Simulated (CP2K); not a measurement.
**ZnBHO at GFN2-xTB**

What is the energy change on altering one bond length of ZnBHO at GFN2-xTB? 

Program for the calculation: CP2K 2026.2.

### 1 The system as given

ZnBHO: 4 atoms, total charge 0, spin state singlet. Geometry: a GFN2-xTB relaxation, a rough one for these elements and not checked as a minimum.

Bond lengths: B1–O2 1.198 Å, B1–H4 1.147 Å. Angles: O2–B1–H4 170.4°.

### 2 A single-point energy at GFN2-xTB

Contents of job.inp:

```
&GLOBAL
   PROJECT job
   RUN_TYPE ENERGY
   PRINT_LEVEL MEDIUM
&END GLOBAL

&FORCE_EVAL
   METHOD QUICKSTEP
   &DFT
      &QS
         METHOD XTB
         EPS_DEFAULT 1.0E-10
         &XTB
            GFN_TYPE TBLITE
            &TBLITE
               METHOD GFN2
            &END TBLITE
            CHECK_ATOMIC_CHARGES F
         &END XTB
      &END QS
      &POISSON
         PERIODIC NONE
         POISSON_SOLVER ANALYTIC
      &END POISSON
      &SCF
         SCF_GUESS ATOMIC
         EPS_SCF 1.0E-07
         MAX_SCF 150
         ADDED_MOS 8
         &DIAGONALIZATION
            ALGORITHM STANDARD
         &END DIAGONALIZATION
         &MIXING
            METHOD DIRECT_P_MIXING
            ALPHA 0.4
         &END MIXING
         &SMEAR ON
            METHOD FERMI_DIRAC
            ELECTRONIC_TEMPERATURE [K] 300
         &END SMEAR
      &END SCF
      &PRINT
         &MOMENTS
            PERIODIC F
            REFERENCE COM
            MAX_MOMENT 1
         &END MOMENTS
         &MO ON
            ENERGIES T
            OCCUPATION_NUMBERS T
            NDIGITS 6
            &EACH
               QS_SCF 0
            &END EACH
            ADD_LAST NUMERIC
         &END MO
         &HIRSHFELD OFF
         &END HIRSHFELD
      &END PRINT
   &END DFT
   &SUBSYS
      &CELL
         ABC 18.4 17.1 19.5
         PERIODIC NONE
      &END CELL
      &COORD
         SCALED T
         B    0.53362473   0.50438421   0.55114256
         O    0.49821984   0.53133977   0.50530051
         Zn   0.43438288   0.48790175   0.40929641
         H    0.56561712   0.46866023   0.59070359
      &END COORD
   &END SUBSYS
&END FORCE_EVAL
```

The run is started by

```sh
OMP_NUM_THREADS=1 cp2k.psmp -i job.inp -o job.out
```

Output:

```text
CP2K| version string:                                       CP2K version 2026.2
[...]
 GLOBAL| Method name                                                        CP2K
[...]
 GLOBAL| Run type                                                         ENERGY
[...]
                             - Atoms:                                          4
[...]
                             - Spherical basis functions:                     13
[...]
 Number of electrons:                                                         12
[...]
  *** SCF run converged in    21 steps ***
[...]
  Fermi energy:                                                -0.21856519313909
[...]
 TB_DIPOLE| Moment [Debye]          0.68422301      -0.61511667       0.91815754
 TB_DIPOLE| Derivative [a.u.]       0.00000000       0.00000000       0.00000000
[...]
 ENERGY| Total FORCE_EVAL ( QS ) energy [hartree]             -6.399458849436474
[...]
```

Wall time 1.1 s (1 thread of Intel Xeon Platinum 8259CL at 2.50GHz (Skylake/Cascade Lake), shared host); peak memory 0.19 GiB.

### 3 The distorted shape at the same level

Contents of qs.inp:

```
&FORCE_EVAL
    METHOD Quickstep
    &DFT
        # Quickstep
        &QS
            METHOD XTB
            EPS_DEFAULT 1.0E-10
            &XTB
                GFN_TYPE TBLITE
                &TBLITE
                    METHOD GFN2
                &END
                CHECK_ATOMIC_CHARGES F
            &END
        &END
        &POISSON
            PERIODIC NONE
            POISSON_SOLVER ANALYTIC
        &END
        &SCF
            SCF_GUESS ATOMIC
            EPS_SCF 1.0E-07
            MAX_SCF 150
            ADDED_MOS 8
            &DIAGONALIZATION
                ALGORITHM STANDARD
            &END
            &MIXING
                METHOD DIRECT_P_MIXING
                ALPHA 0.4
            &END
            &SMEAR ON
                METHOD FERMI_DIRAC
                ELECTRONIC_TEMPERATURE [K] 300
            &END
        &END
        # extra output
        &PRINT
            &MOMENTS
                PERIODIC F
                REFERENCE COM
                MAX_MOMENT 1
            &END
            &MO ON
                ENERGIES T
                OCCUPATION_NUMBERS T
                NDIGITS 6
                &EACH
                    QS_SCF 0
                &END
                ADD_LAST NUMERIC
            &END
            &HIRSHFELD OFF
            &END
        &END
    &END
    # structure
    &SUBSYS
        &CELL
            ABC 18.3 17 19.4
            PERIODIC NONE
        &END
        &COORD
            SCALED T
            B    0.53202888   0.50576547   0.54910268
            O    0.49998970   0.53016865   0.50763134
            Zn   0.43580391   0.48647512   0.41113237
            H    0.56419609   0.46983135   0.58886763
        &END
    &END
&END
&GLOBAL
    PROJECT_NAME qs
    RUN_TYPE ENERGY
    PRINT_LEVEL MEDIUM
&END
```

The run is started by

```sh
OMP_NUM_THREADS=1 cp2k.psmp -i qs.inp > qs.out 2>&1
```

Output:

```text
CP2K| version string:                                       CP2K version 2026.2
[...]
 GLOBAL| Method name                                                        CP2K
[...]
 GLOBAL| Run type                                                         ENERGY
[...]
                             - Atoms:                                          4
[...]
                             - Spherical basis functions:                     13
[...]
 Number of electrons:                                                         12
[...]
  *** SCF run converged in    20 steps ***
[...]
  Fermi energy:                                                -0.17282726713675
[...]
 TB_DIPOLE| Moment [Debye]          0.76087533      -0.35941486       1.07477206
 TB_DIPOLE| Derivative [a.u.]       0.00000000       0.00000000       0.00000000
[...]
 ENERGY| Total FORCE_EVAL ( QS ) energy [hartree]             -6.366366612899812
[...]
```

Wall time 1.1 s (1 thread of Intel Xeon Platinum 8259CL at 2.50GHz (Skylake/Cascade Lake), shared host); peak memory 0.19 GiB.

### 4 Outcome

Level: GFN2-xTB.

| quantity | value |
| --- | --- |
| first shape: total energy | -6.39946 Eh |
| first shape: dipole moment (from atomic charges alone) | 1.30 D |
| first shape: HOMO energy | -6.80 eV |
| first shape: LUMO energy | -5.09 eV |
| first shape: HOMO–LUMO gap | 1.71 eV |
| distorted shape: total energy | -6.36637 Eh |
| distorted shape: dipole moment (from atomic charges alone) | 1.37 D |
| distorted shape: HOMO energy | -6.38 eV |
| distorted shape: LUMO energy | -3.79 eV |
| distorted shape: HOMO–LUMO gap | 2.59 eV |
| energy change with the B1–O2 bond shortened from 1.198 to 1.079 Å | 0.900 eV |

**Reading.** With the B1–O2 bond shortened from 1.198 to 1.079 Å the energy rises by 0.90 eV (20.8 kcal/mol). The dipole (first shape) comes from point charges on the atoms alone, without atomic dipoles, so it is partial. The dipole (distorted shape) comes from point charges on the atoms alone, without atomic dipoles, so it is partial.
